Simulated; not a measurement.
# Cd3Cu2: what a guessed cell relaxes into, part 3 of 3

The task: take a trial cell of Cd3Cu2 to zero force and stress.

DFT PBE, scalar-relativistic, plane waves, PAW.

### Step 5. A further run, with the input changed

File input.yaml:

```yaml
crystal:
  lattice:
    - [4.9352804844, 0.0, 0.0]
    - [0.0, 4.9352804844, 0.0]
    - [0.0, 0.0, 4.9352804844]
  atoms:
    - { symbol: Cd, position: [0.5, 0.0, 0.0] }
    - { symbol: Cd, position: [0.0, 0.5, 0.0] }
    - { symbol: Cd, position: [0.0, 0.0, 0.5] }
    - { symbol: Cu, position: [0.0, 0.0, 0.0] }
    - { symbol: Cu, position: [0.5, 0.5, 0.5] }
kpoints:
  mp_grid: { grid: [8, 8, 8] }
hamiltonian:
  xc: pbe
scf:
  occupations: { method: gaussian, width: 0.1 }
  convergence: { dr2_threshold: 0.0001 }
  mixing: { algorithm: broyden, beta: 0.05 }
output:
  forces: true
  eigenvalues: true
  stress: true
```

Run with:

```sh
dft run input.yaml --threads 1 --pin off --max-ram 2048MiB --backend cpu --events-out ev --progress --plain --runs-dir out
```

The log of the run, shortened:

```text
Warning: scf.convergence.dr2_threshold = 1e-4 eV is looser than this run's default, which is 1e-7 eV or tighter. The error in the forces grows as the threshold's square root, so leave the key out unless less accurate forces are enough
Warning: output.stress: scf.convergence.dr2_threshold = 1e-4 eV is looser than the 5e-10 eV advised for a printed stress (1e-10 eV for each atom of the cell: 5). What an SCF threshold leaves in a stress goes as its square root, and in the free energy as the threshold itself, and one [...]
Warning: RAYON_NUM_THREADS=1 ignored (pool sized by the plan → 1); use --threads N
[...]
Pseudopotentials: kind: paw
[...]
Free energy (F): -38011.209088 eV
[...]
E sigma→0 (E₀):  -38011.205361 eV
Entropy (-TS):   -0.007455 eV (-1.491 meV/atom)
Fermi energy:    9.914285 eV
[...]
--- Forces (eV/Å), atoms counted from 1 ---
  atom   1  Cd    -0.00000000    -0.00000000    -0.00000000
  atom   2  Cd     0.00000000    -0.00000000    -0.00000000
  atom   3  Cd     0.00000000     0.00000000     0.00000000
  atom   4  Cu    -0.00000000    -0.00000000    -0.00000000
  atom   5  Cu     0.00000000    -0.00000000     0.00000000
[...]
--- Stress (GPa, compression-positive) ---
        0.001937      -0.000000       0.000000
        0.000000       0.001937       0.000000
        0.000000       0.000000       0.001937
  P = ⅓ Tr σ = 0.0019 GPa (0.019 kbar)
--- Band table (eV; the first three rows and the last of 35) ---
[...]
```

Wall time 13 s (1 thread of Arm Neoverse V2, shared host); peak memory 0.46 GiB.

### Step 6. Checking the result

The program finished normally, with warnings (force scf threshold loose, published levels not confirmed, stress scf threshold loose). Its log warns: «scf.convergence.dr2_threshold = 1e-4 eV is looser than this run's default, which is 1e-7 eV or tighter. The error in the forces grows as the threshold's square root ...»

The suspect setting: scf.convergence.dr2_threshold is 0.0001. With so loose a criterion, "converged" says little: forces and stress carry the leftover error to first order.

The way back: delete scf.convergence.dr2_threshold (the default then holds).

```tsv
run	ending	energy change	pressure (GPa)	gap (eV)	force (eV/Å)	cycles	time
step 4	converged	0	0.0	0.00	0.00	-	64 s
altered	converged	0.0 meV/atom	0.0	0.00	0.00	8	13 s
```

Same state: the changed convergence setting and mixing leaves the energy within 0.5 meV/atom.

### Step 7. Results

This closing draws on all 3 parts. Changes of volume or cell count from the first structure of part 1.

| quantity | value |
| --- | --- |
| symmetry at the end (tolerance 0.05 Å) | space group Pm-3m (No. 221) |
| conventional cell | a = 4.935 Å, b = 4.935 Å, c = 4.935 Å, α = 90.00°, β = 90.00°, γ = 90.00° |
| volume | 24.04 Å³/atom |
| energy over the elements | +0.50 eV/atom |
| gap on the mesh | none (metal) |

What this shows: The space group Pm-3m (No. 221) is kept, and the volume per atom grows by 12.2 % from the first guess. With a positive formation energy it can't be a ground state. No finished test with a distortion of lower symmetry is shown, so the end may be a saddle point.
